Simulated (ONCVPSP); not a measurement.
# An ONCV potential for As, from input to tests

Aim: build the potential from the settings below, then test how well it stands in for the atom: other configurations, scattering, ghost states and the plane-wave cutoff that it needs.

Method: ONCVPSP 4.0.1.1 (patched build), PBE, scalar-relativistic.

## 1. The atom and the settings

The settings as typed:

| Property | Result |
| --- | --- |
| element | arsenic (As, Z = 33) |
| type | optimised norm-conserving Vanderbilt (ONCV) |
| frozen core | [Ne] |
| valence charge | 23 |
| reference configuration | 3s2 3p6 3d10 4s2 4p2 (charge +1) |
| partial waves | 3s+4s: rc 1.05 bohr, ncon 4, nbas 9, qcut 14.5 1/bohr, 2 projectors; 3p+4p: rc 1.00 bohr, ncon 5, nbas 8, qcut 12.9 1/bohr, 3 projectors, debl 3.8 Ha; 3d: rc 1.20 bohr, ncon 4, nbas 9, qcut 11.6 1/bohr, 2 projectors, debl 2.1 Ha |
| local potential | polynomial inside 0.85 bohr (lpopt 5, dvloc0 0 Ha) |
| core correction | Teter function fitted to the true core (icmod 2), fcfact 0.7 |

## 2. Generation

The input, As.dat:

```
# ATOM AND REFERENCE CONFIGURATION
# atsym  z   nc   nv     iexc    psfile
  As 33.00    3    5        4      upf
#
#   n    l    f
    1    0    2.00
    2    0    2.00
    2    1    6.00
    3    0    2.00
    3    1    6.00
    3    2   10.00
    4    0    2.00
    4    1    2.00
#
# PSEUDOPOTENTIAL AND OPTIMIZATION
# lmax
    2
#
#   l,   rc,      ep,       ncon, nbas, qcut
    0    1.05    0.00    4    9   14.50
    1    1.00    0.00    5    8   12.90
    2    1.20    0.00    4    9   11.60
#
# LOCAL POTENTIAL
# lloc, lpopt,  rc(5),   dvloc0
    4    5    0.85    0.00
#
# VANDERBILT-KLEINMAN-BYLANDER PROJECTORs
# l, nproj, debl
    0    2    0.60
    1    3    3.80
    2    2    2.10
#
# MODEL CORE CHARGE
# icmod, fcfact, rcfact
    2    0.70    0.90
#
# LOG DERIVATIVE ANALYSIS
# epsh1, epsh2, depsh
   -9.00    5.00    0.04
#
# OUTPUT GRID
# rlmax, drl
    6.00    0.01
#
# TEST CONFIGURATIONS
# ncnf
    4
# nvcnf
#   n    l    f
    5
    3    0    2.00
    3    1    6.00
    3    2   10.00
    4    0    2.00
    4    1    3.00
#
    5
    3    0    2.00
    3    1    6.00
    3    2   10.00
    4    0    2.00
    4    1    1.00
#
    5
    3    0    2.00
    3    1    6.00
    3    2   10.00
    4    0    2.00
    4    1    0.00
#
    5
    3    0    2.00
    3    1    6.00
    3    2   10.00
    4    0    1.00
    4    1    3.00
#
```

On the command line:

```sh
$ oncvpsp.x < As.dat > As.out
```

What the program wrote to As.out (without the consistency checks and plot data):

```text
ONCVPSP  (Optimized Norm-Conservinng Vanderbilt PSeudopotential)
scalar-relativistic version 4.0.1.1, modified

#   n    l    f        energy (Ha)
    1    0    2.00    -4.3104793E+02
    2    0    2.00    -5.4997736E+01
    2    1    6.00    -4.8269036E+01
    3    0    2.00    -7.3527446E+00
    3    1    6.00    -5.2716713E+00
    3    2   10.00    -1.8521327E+00
    4    0    2.00    -8.5830378E-01
    4    1    2.00    -4.9022998E-01

Reference configufation results
  iterations    22
  all-electron total energy (Ha)   -2.26047028D+03

Begin loop to  construct optimized pseudo wave functions
and semi-local pseudopoentials for all angular momenta

Calculating optimized projector #   1

 for l=   0

    Fraction of norm inside rc  0.962636
    Optimizing pswf for qcut=  14.50 a_B^-1,  ecut= 105.09 Ha
    Residual kinetic energy error=  2.02D-08 Ha

    Energy error per electron        Cutoff
         Ha          eV             Ha
         0.01000     0.27211       47.24
         0.00100     0.02721       62.89
         0.00010     0.00272       75.16
         0.00001     0.00027       85.25

Calculating optimized projector #   2

 for l=   0

    Fraction of norm inside rc  0.077589
    Optimizing pswf for qcut=  14.50 a_B^-1,  ecut= 105.09 Ha
    Residual kinetic energy error=  4.60D-08 Ha

    Energy error per electron        Cutoff
         Ha          eV             Ha
         0.01000     0.27211       37.78
         0.00100     0.02721       58.43
         0.00010     0.00272       73.59
         0.00001     0.00027       85.46

   Wellstate for l =  1  n =  6
     eigenvalue =   3.3098
     asymptotic potential =   3.8098
     half-point radius =  2.7893

Calculating optimized projector #   1

 for l=   1

    Fraction of norm inside rc  0.926294
    Optimizing pswf for qcut=  12.92 a_B^-1,  ecut=  83.42 Ha
    Residual kinetic energy error=  6.89D-06 Ha

    Energy error per electron        Cutoff
         Ha          eV             Ha
         0.01000     0.27211       51.76
         0.00100     0.02721       63.95
         0.00010     0.00272       73.75
         0.00001     0.00027       82.23

Calculating optimized projector #   2

 for l=   1

    Fraction of norm inside rc  0.036975
    Optimizing pswf for qcut=  12.92 a_B^-1,  ecut=  83.42 Ha
    Residual kinetic energy error=  9.62D-07 Ha

    Energy error per electron        Cutoff
         Ha          eV             Ha
         0.01000     0.27211       38.28
         0.00100     0.02721       52.80
         0.00010     0.00272       65.03
         0.00001     0.00027       74.71

Calculating optimized projector #   3

 for l=   1

    Fraction of norm inside rc  0.033298
    Optimizing pswf for qcut=  12.92 a_B^-1,  ecut=  83.42 Ha
    Residual kinetic energy error=  2.16D-06 Ha

    Energy error per electron        Cutoff
         Ha          eV             Ha
         0.01000     0.27211       39.45
         0.00100     0.02721       53.82
         0.00010     0.00272       65.88
         0.00001     0.00027       75.63

   Wellstate for l =  2  n =  4
     eigenvalue =   0.2479
     asymptotic potential =   0.7479
     half-point radius =  2.9374

Calculating optimized projector #   1

 for l=   2

    Fraction of norm inside rc  0.920082
    Optimizing pswf for qcut=  11.60 a_B^-1,  ecut=  67.23 Ha
    Residual kinetic energy error=  2.74D-04 Ha

    Energy error per electron        Cutoff
         Ha          eV             Ha
         0.01000     0.27211       55.00
         0.00100     0.02721       62.55
         0.00010     0.00272      116.17
         0.00001     0.00027      224.07

Calculating optimized projector #   2

 for l=   2

    Fraction of norm inside rc  0.048932
    Optimizing pswf for qcut=  11.60 a_B^-1,  ecut=  67.23 Ha
    Residual kinetic energy error=  1.46D-04 Ha

    Energy error per electron        Cutoff
         Ha          eV             Ha
         0.01000     0.27211       49.40
         0.00100     0.02721       59.84
         0.00010     0.00272       70.39
         0.00001     0.00027      180.65

Construct Vanderbilt / Kleinmman-Bylander projectors

B matrix Hermiticity error, ll=   0
   1   2    1.3680E-03

  Orthonormal projector coefficients  1.9020E+01  2.5538E+00

B matrix Hermiticity error, ll=   1
   1   2    7.4658E-04
   1   3    1.1152E-03
   2   3   -1.5162E-04

  Orthonormal projector coefficients  8.7500E+00 -1.5086E+00  1.1952E+00

B matrix Hermiticity error, ll=   2
   1   2    2.7534E-04

  Orthonormal projector coefficients -1.0621E+01 -4.5160E+00

Model core correction analysis
  based on d2Exc/dn_idn_j

d2excae - all-electron derivatives

   -4.789533D-02   -4.498651D-02   -3.670795D-02   -3.331837D-03
   -1.897391D-03
   -4.498663D-02   -4.389370D-02   -3.632880D-02   -3.794353D-03
   -2.150835D-03
   -3.670825D-02   -3.632897D-02   -3.599275D-02   -6.241214D-03
   -3.480885D-03
   -3.331655D-03   -3.794100D-03   -6.240757D-03   -3.513575D-02
   -3.017199D-02
   -1.897349D-03   -2.150754D-03   -3.480624D-03   -3.017045D-02
   -3.147497D-02

d2excps - pseudofunction derivatives with no core correction

   -5.714250D-02   -4.839471D-02   -3.602280D-02   -4.794531D-03
   -2.491775D-03
   -4.839638D-02   -4.640301D-02   -3.712003D-02   -4.418053D-03
   -2.537831D-03
   -3.602300D-02   -3.712011D-02   -3.680403D-02   -5.735754D-03
   -3.252307D-03
   -4.794590D-03   -4.417856D-03   -5.735295D-03   -3.512744D-02
   -3.015481D-02
   -2.491898D-03   -2.537780D-03   -3.252042D-03   -3.015327D-02
   -3.147137D-02

rms 2nd derivative error    2.232294E-03

amplitude prefactor, scale prefactor
   13.8628    1.1446

d2excps - pseudofunction derivatives with core correction

   -4.472104D-02   -4.391278D-02   -3.581970D-02   -3.491169D-03
   -2.127235D-03
   -4.391278D-02   -4.389277D-02   -3.700994D-02   -3.940282D-03
   -2.332471D-03
   -3.581974D-02   -3.700998D-02   -3.703930D-02   -5.697905D-03
   -3.231760D-03
   -3.491004D-03   -3.940054D-03   -5.697444D-03   -3.499168D-02
   -3.011672D-02
   -2.127199D-03   -2.332401D-03   -3.231495D-03   -3.011518D-02
   -3.145512D-02

rms 2nd derivative error    8.243868E-04

Pseudoatom total energy -318.510309

Diagnostic tests using Vanderbilt-Kleinman-Bylander pseudopotentials
  1 or more projectors used as specified by nproj input data

   l    rcore       rmatch      e in        delta e   norm test  slope test

   0   1.0546106   1.0866308  -7.3527446   0.0000373   1.0003052   1.0002760
   0   1.0546106   1.0866308  -0.8583038   0.0000234   1.0000795   1.0000551

   1   1.0053292   1.0358531  -5.2716713   0.0000795   1.0002966   1.0003201
   1   1.0053292   1.0358531  -0.4902300   0.0000323   1.0001487   1.0000929
   1   1.0053292   1.0358531   3.3097700   0.0006285   1.0004927   1.0004927

   2   1.2029503   1.2394745  -1.8521327  -0.0000107   1.0002267   1.0002496
   2   1.2029503   1.2394745   0.2478673   0.0000327   1.0003392   1.0003392

 Testing for bound ghosts
   n   l    E NL Schr. Eq   E Basis Diag.   E Cutoff

   1   0       -7.352707       -7.352706    315.48
   2   0       -0.858280       -0.749488    315.48

   2   1       -5.271592       -5.271582    392.39
   3   1       -0.490198       -0.208838    392.39

   3   2       -1.852143       -1.852024    307.05

 Testing for highly-localized positive-energy ghosts
       l    <radius>/rc     E Basis Diag.   E Cutoff

Test configuration 0

   n   l     f        eae           eps        diff
   1   0  2.0000 -431.04793338
   2   0  2.0000  -54.99773572
   2   1  6.0000  -48.26903610
   3   0  2.0000   -7.35274464   -7.35270732    3.73D-05
   3   1  6.0000   -5.27167127   -5.27159172    7.95D-05
   3   2 10.0000   -1.85213267   -1.85214333   -1.07D-05
   4   0  2.0000   -0.85830378   -0.85828037    2.34D-05
   4   1  2.0000   -0.49022998   -0.49019769    3.23D-05

    Total energies and differences
      AE_ref= -2.26047028D+03  AE_tst= -2.26047028D+03  dif=  0.00D+00
      PS_ref= -3.18510309D+02  PS_tst= -3.18510309D+02  dif= -5.12D-13
      PSP excitation error=  5.12D-13

Test configuration 1

   n   l     f        eae           eps        diff
   1   0  2.0000 -430.68474654
   2   0  2.0000  -54.63741766
   2   1  6.0000  -47.90834793
   3   0  2.0000   -6.99360286   -6.99321742    3.85D-04
   3   1  6.0000   -4.91255763   -4.91224606    3.12D-04
   3   2 10.0000   -1.49369658   -1.49365162    4.50D-05
   4   0  2.0000   -0.53265325   -0.53263107    2.22D-05
   4   1  3.0000   -0.19091332   -0.19089379    1.95D-05

    Total energies and differences
      AE_ref= -2.26047028D+03  AE_tst= -2.26080651D+03  dif= -3.36D-01
      PS_ref= -3.18510309D+02  PS_tst= -3.18846558D+02  dif= -3.36D-01
      PSP excitation error=  2.08D-05

Test configuration 2

   n   l     f        eae           eps        diff
   1   0  2.0000 -431.48242963
   2   0  2.0000  -55.42607330
   2   1  6.0000  -48.69813149
   3   0  2.0000   -7.77848885   -7.77931292   -8.24D-04
   3   1  6.0000   -5.69728781   -5.69778725   -4.99D-04
   3   2 10.0000   -2.27619489   -2.27636207   -1.67D-04
   4   0  2.0000   -1.22918273   -1.22920175   -1.90D-05
   4   1  1.0000   -0.83306953   -0.83304490    2.46D-05

    Total energies and differences
      AE_ref= -2.26047028D+03  AE_tst= -2.25981179D+03  dif=  6.58D-01
      PS_ref= -3.18510309D+02  PS_tst= -3.17851756D+02  dif=  6.59D-01
      PSP excitation error= -6.52D-05

Test configuration 3

   n   l     f        eae           eps        diff
   1   0  2.0000 -431.97662462
   2   0  2.0000  -55.91023323
   2   1  6.0000  -49.18349980
   3   0  2.0000   -8.25834629   -8.26067640   -2.33D-03
   3   1  6.0000   -6.17686237   -6.17838708   -1.52D-03
   3   2 10.0000   -2.75313011   -2.75361454   -4.84D-04
   4   0  2.0000   -1.63281311   -1.63296264   -1.50D-04

    Total energies and differences
      AE_ref= -2.26047028D+03  AE_tst= -2.25879371D+03  dif=  1.68D+00
      PS_ref= -3.18510309D+02  PS_tst= -3.16833527D+02  dif=  1.68D+00
      PSP excitation error= -2.13D-04

Test configuration 4

   n   l     f        eae           eps        diff
   1   0  2.0000 -431.11162291
   2   0  2.0000  -55.05927492
   2   1  6.0000  -48.33045542
   3   0  2.0000   -7.41571731   -7.41687323   -1.16D-03
   3   1  6.0000   -5.33436056   -5.33509643   -7.36D-04
   3   2 10.0000   -1.91318813   -1.91370659   -5.18D-04
   4   0  1.0000   -0.89156643   -0.89163089   -6.45D-05
   4   1  3.0000   -0.51681430   -0.51680692    7.38D-06

    Total energies and differences
      AE_ref= -2.26047028D+03  AE_tst= -2.26009884D+03  dif=  3.71D-01
      PS_ref= -3.18510309D+02  PS_tst= -3.18138811D+02  dif=  3.71D-01
      PSP excitation error= -6.43D-05
```

Run time: 3.6 s. Hardware: 1 thread of AMD EPYC 9R45, shared host.

All-electron and pseudo partial waves u(r) = r·R(r), from the program's wave files:

```csv
r (bohr),3d AE,3d PS,3s AE,3s PS
0.060,0.0607,0.0055,-0.0222,0.2002
0.120,0.2741,0.0424,-0.7374,0.4021
0.180,0.5490,0.1329,-0.6257,0.6046
0.240,0.8018,0.2845,-0.0785,0.8020
0.300,0.9942,0.4890,0.5204,0.9844
0.360,1.1203,0.7230,0.9910,1.1392
0.420,1.1862,0.9554,1.2870,1.2542
0.480,1.2038,1.1533,1.4250,1.3200
0.540,1.1865,1.2908,1.4450,1.3340
0.600,1.1455,1.3551,1.3861,1.2992
0.660,1.0891,1.3461,1.2796,1.2236
0.720,1.0241,1.2773,1.1498,1.1191
0.780,0.9549,1.1682,1.0125,0.9983
0.840,0.8846,1.0403,0.8780,0.8727
0.900,0.8153,0.9121,0.7522,0.7507
0.960,0.7485,0.7976,0.6384,0.6380
1.020,0.6850,0.7034,0.5375,0.5374
1.080,0.6253,0.6294,0.4497,0.4496
1.140,0.5695,0.5697,0.3742,0.3741
1.200,0.5179,0.5178,0.3101,0.3100
1.260,0.4703,0.4702,0.2560,0.2559
1.320,0.4265,0.4265,0.2106,0.2105
1.380,0.3865,0.3864,0.1728,0.1727
1.440,0.3500,0.3499,0.1415,0.1414
1.500,0.3166,0.3166,0.1156,0.1155
1.560,0.2863,0.2863,0.0943,0.0942
```

Densities times 4π (e/bohr³); a dash where the program caps the true core:

```csv
r (bohr),pseudo valence,true core,model core
0.060,29.03,–,1379
0.180,61.37,1195,647.1
0.300,104.5,127.7,124.8
0.420,125.3,10.5,5.983
0.540,108.1,0.8105,0.006309
0.660,69.75,0.06055,0.005159
0.780,36.05,0.004585,0.001382
0.900,16.66,0.0003468,3.724e-05
1.020,8.026,2.682e-05,2.898e-05
1.140,4.495,2.096e-06,0
1.260,2.862,1.629e-07,0
1.380,1.995,0,0
1.500,1.488,0,0
```

## 3. The configuration tests of the same run

Energies count from the reference configuration 3s2 3p6 3d10 4s2 4p2; the error is all-electron less pseudo.

```csv
valence configuration,charge,ΔE all-electron (eV),error AE − PS (meV)
3s2 3p6 3d10 4s2 4p3,0,-9.149,+0.6
3s2 3p6 3d10 4s2 4p1,+2,17.918,-1.8
3s2 3p6 3d10 4s2 4p0,+3,45.622,-5.8
3s2 3p6 3d10 4s1 4p3,+1,10.107,-1.7
```

## 4. Scattering by logarithmic derivatives

Taken from the files of the generation run. The phase is arctan(r·R′/R) of the radial function R, unwrapped, with energies in Ha. A pole is an energy at which the radial function vanishes at the test radius. The pseudo phase is shifted by a multiple of π to meet the all-electron one at the reference energy. Levels narrower than the energy grid can be missing from the poles. The last column is the largest difference on the grid between −0.5 and +0.5 Ha.

| channel | radius (bohr) | reference (Ha) | poles AE | poles PS | window around the reference with phases within 0.05 rad (Ha) | largest difference near zero (rad) |
| --- | --- | --- | --- | --- | --- | --- |
| s | 1.07 | -0.86 | -6.61 | -6.61 | the whole range | 0.000 |
| p | 1.02 | -0.49 | -4.11 | -4.11 | the whole range | 0.000 |
| d | 1.22 | -1.85 | -1.29 | -1.29 | the whole range | 0.000 |

Phases (rad) along the scan:

```csv
E (Ha),p AE,p PS,d AE,d PS
-8.96,1.056,1.056,1.316,1.316
-8.24,0.938,0.938,1.301,1.300
-7.52,0.707,0.707,1.282,1.282
-6.80,0.155,0.156,1.258,1.258
-6.08,-0.749,-0.749,1.227,1.227
-5.36,-1.256,-1.256,1.185,1.185
-4.64,-1.476,-1.476,1.123,1.123
-3.92,-1.597,-1.597,1.014,1.014
-3.20,-1.680,-1.680,0.761,0.762
-2.48,-1.747,-1.747,-0.178,-0.178
-1.76,-1.808,-1.808,-1.321,-1.321
-1.04,-1.871,-1.871,-1.652,-1.652
-0.32,-1.943,-1.943,-1.822,-1.822
0.40,-2.031,-2.031,-1.976,-1.976
1.12,-2.147,-2.147,-2.178,-2.178
1.84,-2.313,-2.313,-2.514,-2.514
2.56,-2.561,-2.560,-3.093,-3.089
3.28,-2.921,-2.920,-3.718,-3.712
4.00,-3.355,-3.354,-4.099,-4.093
4.72,-3.736,-3.735,-4.303,-4.298
```

## 5. Plane-wave cutoff and ghosts

Read off the output, the cutoffs (Ha) at which the residual kinetic energy of the hardest occupied pseudo-wave falls to 1 and 0.1 mHa per electron: 64 Ha and 116 Ha.

The program's own ghost test: no bound ghost flagged; no localised positive-energy state flagged.

Cutoff (Ha) at which the first wave of each channel reaches a given error (Ha per electron):

```csv
error,s,p,d
1.0e-02,47.2,51.8,55.0
3.2e-03,55.7,58.1,58.8
1.0e-03,62.9,63.9,62.5
3.2e-04,69.1,69.1,67.4
1.0e-04,75.2,73.7,116.2
3.2e-05,80.1,78.0,204.0
1.0e-05,85.2,82.2,224.1
```

## 6. Summary of results

| quantity | value |
| --- | --- |
| cutoffs for 1 and 0.1 mHa per electron, occupied waves | 64 Ha and 116 Ha |
| bound ghosts | none found |
| GHOST(+) flags | none at low energy |
| largest test error (AE − PS) | -5.8 meV, for 3s2 3p6 3d10 4s2 4p0 |
| largest phase difference near zero energy, channels read | 0.000 rad |
| rms error of d²Exc/dn², without and with the model core | 2.23 and 0.82 mHa |

By total energies transferability is good: the largest error is 5.8 meV on 45.6 eV, for 3s2 3p6 3d10 4s2 4p0. By its cutoff, 64 Ha for the looser tolerance, it is hard. The program's ghost test flags no bound state. Near zero energy the phases of the channels with partial waves agree within 0.001 rad.
